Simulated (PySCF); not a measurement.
# C3H9AlOSi: runs on many settings

Which settings matter for C3H9AlOSi (`[AlH2][O][SiH2]C1CC1`)?

The runs use PySCF 2.14.0, with density-fitted response routines of our own; the level of theory stands in each step. All values are computed, except where a source is named. Atoms are numbered from 0 throughout.

## Step 1: The molecule as given

15 atoms, charge 0, multiplicity 1; geometry from: GFN2-xTB.

Bonds of the start (Å): Al0–O1 1.67, O1–Si2 1.64, Si2–C3 1.89, C3–C4 1.51, C4–C5 1.49, C5–C3 1.50, Al0–H6 1.53, Al0–H7 1.53, Si2–H8 1.46, Si2–H9 1.46, C3–H10 1.08, C4–H11 1.08, C4–H12 1.08, C5–H13 1.08, C5–H14 1.09.

## Step 2: Nuclear shieldings: PBE0/pcSseg-1

What the job is given:

```
{"job": {"kind": "nmr", "xc": "PBE0", "basis": "pcSseg-1"}, "charge": 0, "multiplicity": 1}
Al     2.225775     0.639421     0.922670
O      1.479779     0.662227    -0.567194
Si     0.410130     0.514607    -1.802043
C     -1.139733    -0.225506    -1.020472
C     -0.997915    -1.292637     0.031297
C     -1.446278     0.073234     0.421733
H      2.115833    -0.586484     1.838873
H      3.081566     1.841748     1.341439
H      1.018486    -0.391744    -2.778267
H      0.173793     1.866733    -2.310463
H     -2.005642    -0.324142    -1.664467
H     -1.713200    -2.101693     0.050338
H      0.004051    -1.584112     0.321129
H     -2.473708     0.228789     0.717014
H     -0.737350     0.687548     0.970845
```

Level: GIAO PBE0/pcSseg-1 NMR shielding, non-relativistic, gas phase.

The run is started by

```
> OMP_NUM_THREADS=1 python probes_run.py task.json out
```

One launch serves the whole session: the jobs run in the order shown.

What it wrote:

```text
coarse grid: 13176 points
cycle   1  E = -726.2343950329  dE =  5.998e-01  |g| = 8.644e-01  |ddm| = 3.472e+00
cycle   2  E = -725.8783595592  dE =  3.560e-01  |g| = 1.574e+00  |ddm| = 1.818e+00
cycle   3  E = -726.3724197074  dE = -4.941e-01  |g| = 1.372e-01  |ddm| = 1.371e+00
cycle   4  E = -726.3755660320  dE = -3.146e-03  |g| = 7.310e-02  |ddm| = 1.758e-01
cycle   5  E = -726.3768705524  dE = -1.305e-03  |g| = 9.949e-03  |ddm| = 6.693e-02
cycle   6  E = -726.3768928880  dE = -2.234e-05  |g| = 2.257e-03  |ddm| = 1.307e-02
cycle   7  E = -726.3768939530  dE = -1.065e-06  |g| = 8.401e-04  |ddm| = 3.072e-03
final grid: 117000 points
cycle   8  E = -726.4223044766  dE = -2.907e-05  |g| = 9.429e-03  |ddm| = 2.646e-02
cycle   9  E = -726.4222825233  dE =  2.195e-05  |g| = 1.419e-02  |ddm| = 1.700e-02
cycle  10  E = -726.4223230147  dE = -4.049e-05  |g| = 1.329e-03  |ddm| = 1.030e-02
cycle  11  E = -726.4223233673  dE = -3.526e-07  |g| = 2.239e-04  |ddm| = 1.117e-03
cycle  12  E = -726.4223233780  dE = -1.074e-08  |g| = 3.942e-05  |ddm| = 2.412e-04
cycle  13  E = -726.4223233783  dE = -2.685e-10  |g| = 1.102e-05  |ddm| = 4.535e-05
converged SCF energy = -726.4223233783

GIAO shielding tensors (ppm)
atom      isotropic    diamagn.    paramagn.     s11        s22        s33       span
  0 Al     375.369     794.991    -419.622    306.387    371.219    448.500    142.113
  1 O      269.226     397.589    -128.363    198.071    254.942    354.665    156.594
  2 Si     371.935     879.006    -507.072    343.442    367.294    405.068     61.626
  3 C      189.891     258.921     -69.030    160.486    180.095    229.091     68.605
  4 C      184.419     252.337     -67.918    159.444    177.954    215.859     56.415
  5 C      183.397     251.602     -68.204    158.387    176.718    215.087     56.700
  6 H       27.189      29.750      -2.561     23.087     26.690     31.789      8.701
  7 H       27.252      28.614      -1.363     23.606     24.721     33.428      9.821
  8 H       26.417      28.405      -1.988     22.955     24.302     31.993      9.038
  9 H       26.378      28.496      -2.118     22.786     24.316     32.032      9.246
 10 H       32.065      31.462       0.603     25.338     27.400     43.458     18.120
 11 H       31.000      30.870       0.130     24.858     26.348     41.794     16.936
 12 H       31.163      33.009      -1.846     24.360     29.407     39.721     15.361
 13 H       30.881      30.865       0.016     24.693     26.392     41.557     16.864
 14 H       31.645      33.756      -2.111     24.774     30.237     39.923     15.149
```

Wall time 26 s (1 thread of Arm Neoverse V1, shared host); peak memory 0.73 GiB.

The references, computed at this level on geometries of the same kind, shield at (ppm): ¹H TMS 31.72, ¹³C TMS 186.9, ²⁹Si TMS 349.2, ¹⁷O H2O 336.1, ²⁷Al AlH4- 490.0. Their shielding less the atom's gives the shift. The references are single molecules in the gas phase, so shifts against H2O, NH3, PH3, H3PO4 or CFCl3 are not on the usual liquid scales and can be off by tens of ppm. Shifts against hydride references such as AlH4− lie on their own scale. Atoms listed in one row are averaged.

```
   atoms                               environment  σ (ppm)  δ (ppm)
  C4, C5                three-membered-ring carbon    183.9      3.0
      C3                three-membered-ring carbon    189.9     -3.0
  H8, H9      hydrogen on a silicon bonded to C, O    26.40     5.32
  H6, H7      hydrogen on an aluminium bonded to O    27.22     4.50
H11, H13  hydrogen on a three-membered-ring carbon    30.94     0.78
H12, H14  hydrogen on a three-membered-ring carbon    31.40     0.31
     H10  hydrogen on a three-membered-ring carbon    32.06    -0.35
     Al0                aluminium bonded to O, 2 H    375.4    114.6
      O1                   oxygen bonded to Al, Si    269.2     66.9
     Si2               silicon bonded to C, O, 2 H    371.9    -22.8
```

Charges from the same density, by scheme (e):

```
 atoms  Mulliken    IAO  Hirshfeld  ESP fit
   Al0      0.93   0.91       0.57     1.02
    O1     -0.82  -0.90      -0.37    -0.53
   Si2      0.95   1.02       0.40     0.45
    C3     -0.55  -0.44      -0.14    -0.25
C4, C5     -0.22  -0.27      -0.09    -0.33
```

Mayer bond orders: Al0–O1 0.88, O1–Si2 0.93, Si2–C3 0.85, C3–C4 0.96, C4–C5 0.97, C5–C3 0.96.

Ring of atoms C3, C4, C5: NICS(0) -45.9, NICS(1) -9.0, NICS(1)zz -25.7 ppm (means of both faces). The ring holds saturated atoms, so no π current runs round it: these values come from its σ bonds, any local π bonds and neighbouring rings, and say nothing of aromaticity.

In rings of three or four atoms NICS is ruled by the nearby σ bonds, so it says little on aromaticity.

## Step 3: Excited states and response: PBE0/def2-SVPD

Settings changed since step 2:

```diff
@@ -1,2 +1,2 @@
-{"job": {"kind": "nmr", "xc": "PBE0", "basis": "pcSseg-1"}, "charge": 0, "multiplicity": 1}
+{"job": {"kind": "uv", "xc": "PBE0", "basis": "def2-SVPD", "nstates": 6, "ntriplets": 2}, "charge": 0, "multiplicity": 1}
 Al     2.225775     0.639421     0.922670
```

Level: TDDFT PBE0/def2-SVPD, vertical, gas phase, core orbitals frozen in the response.

What it wrote:

```text
coarse grid: 13176 points
cycle   1  E = -725.9242707798  dE =  5.577e-01  |g| = 8.213e-01  |ddm| = 5.994e+00
cycle   2  E = -725.5683395238  dE =  3.559e-01  |g| = 1.537e+00  |ddm| = 3.035e+00
cycle   3  E = -726.0581756590  dE = -4.898e-01  |g| = 1.224e-01  |ddm| = 1.942e+00
cycle   4  E = -726.0607077217  dE = -2.532e-03  |g| = 7.082e-02  |ddm| = 3.230e-01
cycle   5  E = -726.0620013539  dE = -1.294e-03  |g| = 8.494e-03  |ddm| = 1.024e-01
cycle   6  E = -726.0620207618  dE = -1.941e-05  |g| = 2.069e-03  |ddm| = 2.978e-02
cycle   7  E = -726.0620218429  dE = -1.081e-06  |g| = 6.679e-04  |ddm| = 5.967e-03
final grid: 117000 points
cycle   8  E = -726.1654654862  dE = -3.598e-05  |g| = 8.464e-03  |ddm| = 1.782e-01
cycle   9  E = -726.1654467019  dE =  1.878e-05  |g| = 1.274e-02  |ddm| = 3.112e-02
cycle  10  E = -726.1654820151  dE = -3.531e-05  |g| = 1.250e-03  |ddm| = 1.635e-02
cycle  11  E = -726.1654823453  dE = -3.302e-07  |g| = 2.503e-04  |ddm| = 1.849e-03
cycle  12  E = -726.1654823591  dE = -1.379e-08  |g| = 4.565e-05  |ddm| = 8.099e-04
cycle  13  E = -726.1654823596  dE = -5.195e-10  |g| = 1.250e-05  |ddm| = 1.696e-04
converged SCF energy = -726.1654823596

Static polarisability (au): isotropic 86.160, principal 77.339 90.298 90.844

Singlet excitations
state   eV       nm        f      main configurations
  1   5.5253    224.4   0.00069   H->L 0.81, H-2->L 0.09, H-1->L 0.09
  2   6.2318    199.0   0.01829   H-1->L 0.66, H->L 0.16, H-2->L 0.15
  3   6.4131    193.3   0.00337   H-2->L 0.71, H-1->L 0.24
  4   6.8099    182.1   0.00030   H->L+1 0.93
  5   7.0345    176.3   0.04018   H-3->L 0.64, H-4->L 0.28
  6   7.1108    174.4   0.01549   H-4->L 0.61, H-3->L 0.26

Triplet excitations (Tamm-Dancoff, eV): 5.0913 6.0527
```

Wall time 34 s (1 thread of Arm Neoverse V1, shared host); peak memory 0.84 GiB.

The orbitals next to the gap, with their largest atomic shares:

```
orbital     eV                        atoms
 HOMO−3  -9.08    O1 28 %, C3 18 %, C5 16 %
 HOMO−2  -8.44   C3 21 %, C4 21 %, Al0 11 %
 HOMO−1  -8.28   C5 18 %, C3 16 %, Si2 13 %
   HOMO  -7.94   O1 18 %, Al0 14 %, C3 14 %
   LUMO  -1.03   Al0 54 %, O1 14 %, H6 11 %
 LUMO+1   0.07  Al0 37 %, Si2 16 %, O1 11 %
 LUMO+2   0.75    Al0 57 %, Si2 9 %, H7 8 %
```

With each of the 6 states as a Gaussian band of 0.4 eV half-width at 1/e, the curve within the window shown has maxima at 176 nm (ε 2,300) L/(mol cm). Beyond the last state computed it falls off for lack of states. The curve at chosen wavelengths:

```csv
nm,ε (L/mol/cm)
167,1030
170,1645
174,2211
177,2231
180,1939
184,1397
187,1097
191,934
194,919
197,911
201,827
204,702
207,552
211,358
214,243
217,160
221,91
224,62
227,44
231,30
234,23
238,16
241,11
244,8
248,5
251,3
```

Further results of this job:

```
           property  computed
  dipole moment (D)      1.01
polarisability (Å³)     12.77
 HOMO–LUMO gap (eV)      6.91
      −ε(HOMO) (eV)      7.94
```

## Step 4: NMR shieldings: PBE0/pcSseg-1

Settings changed since step 3:

```diff
@@ -1,2 +1,2 @@
-{"job": {"kind": "uv", "xc": "PBE0", "basis": "def2-SVPD", "nstates": 6, "ntriplets": 2}, "charge": 0, "multiplicity": 1}
+{"job": {"kind": "nmr", "xc": "PBE0", "basis": "pcSseg-1", "pop": true, "scf": {"level_shift": 0.3}}, "charge": 0, "multiplicity": 1}
 Al     2.225775     0.639421     0.922670
```

Method: GIAO PBE0/pcSseg-1 NMR shielding, non-relativistic, gas phase.

What it wrote:

```text
final grid: 117000 points
cycle   1  E = -726.2757903238  dE =  6.053e-01  |g| = 8.397e-01  |ddm| = 3.355e+00
cycle   2  E = -726.3034515802  dE = -2.766e-02  |g| = 8.463e-01  |ddm| = 1.006e+00
cycle   3  E = -726.4144824775  dE = -1.110e-01  |g| = 1.903e-01  |ddm| = 3.185e-01
cycle   4  E = -726.4219698676  dE = -7.487e-03  |g| = 2.859e-02  |ddm| = 1.377e-01
cycle   5  E = -726.4222721478  dE = -3.023e-04  |g| = 1.084e-02  |ddm| = 4.736e-02
cycle   6  E = -726.4223156375  dE = -4.349e-05  |g| = 3.445e-03  |ddm| = 1.676e-02
cycle   7  E = -726.4223219964  dE = -6.359e-06  |g| = 1.114e-03  |ddm| = 7.158e-03
cycle   8  E = -726.4223230770  dE = -1.081e-06  |g| = 5.417e-04  |ddm| = 2.966e-03
cycle   9  E = -726.4223233135  dE = -2.365e-07  |g| = 2.378e-04  |ddm| = 1.296e-03
cycle  10  E = -726.4223233641  dE = -5.052e-08  |g| = 1.089e-04  |ddm| = 5.809e-04
cycle  11  E = -726.4223233752  dE = -1.115e-08  |g| = 4.810e-05  |ddm| = 2.541e-04
cycle  12  E = -726.4223233776  dE = -2.401e-09  |g| = 2.346e-05  |ddm| = 1.134e-04
cycle  13  E = -726.4223233782  dE = -5.543e-10  |g| = 1.184e-05  |ddm| = 5.184e-05
level shift removed, Fock matrix diagonalised once more
converged SCF energy = -726.4223233782

GIAO shielding tensors (ppm)
atom      isotropic    diamagn.    paramagn.     s11        s22        s33       span
  0 Al     375.369     794.991    -419.622    306.385    371.219    448.503    142.117
  1 O      269.220     397.589    -128.370    198.066    254.939    354.654    156.588
  2 Si     371.935     879.006    -507.072    343.442    367.294    405.067     61.625
  3 C      189.890     258.921     -69.031    160.485    180.094    229.090     68.605
  4 C      184.419     252.337     -67.918    159.444    177.955    215.859     56.415
  5 C      183.397     251.602     -68.204    158.387    176.718    215.087     56.700
  6 H       27.189      29.750      -2.561     23.087     26.690     31.789      8.701
  7 H       27.252      28.614      -1.363     23.606     24.721     33.428      9.822
  8 H       26.417      28.405      -1.988     22.955     24.302     31.993      9.038
  9 H       26.378      28.496      -2.118     22.786     24.316     32.032      9.246
 10 H       32.065      31.462       0.603     25.338     27.400     43.457     18.119
 11 H       31.000      30.870       0.130     24.858     26.348     41.794     16.936
 12 H       31.163      33.009      -1.845     24.361     29.407     39.721     15.361
 13 H       30.881      30.865       0.016     24.693     26.392     41.557     16.864
 14 H       31.645      33.756      -2.111     24.774     30.237     39.923     15.149
```

It took 28 s on 1 thread of Arm Neoverse V1, shared host; peak memory 0.74 GiB.

Key values: δ C4 3.0, C3 -3.0, Al0 114.6, O1 66.9, H8 5.32, H6 4.50 ppm (means over like atoms).

[end of part 1 of 2]
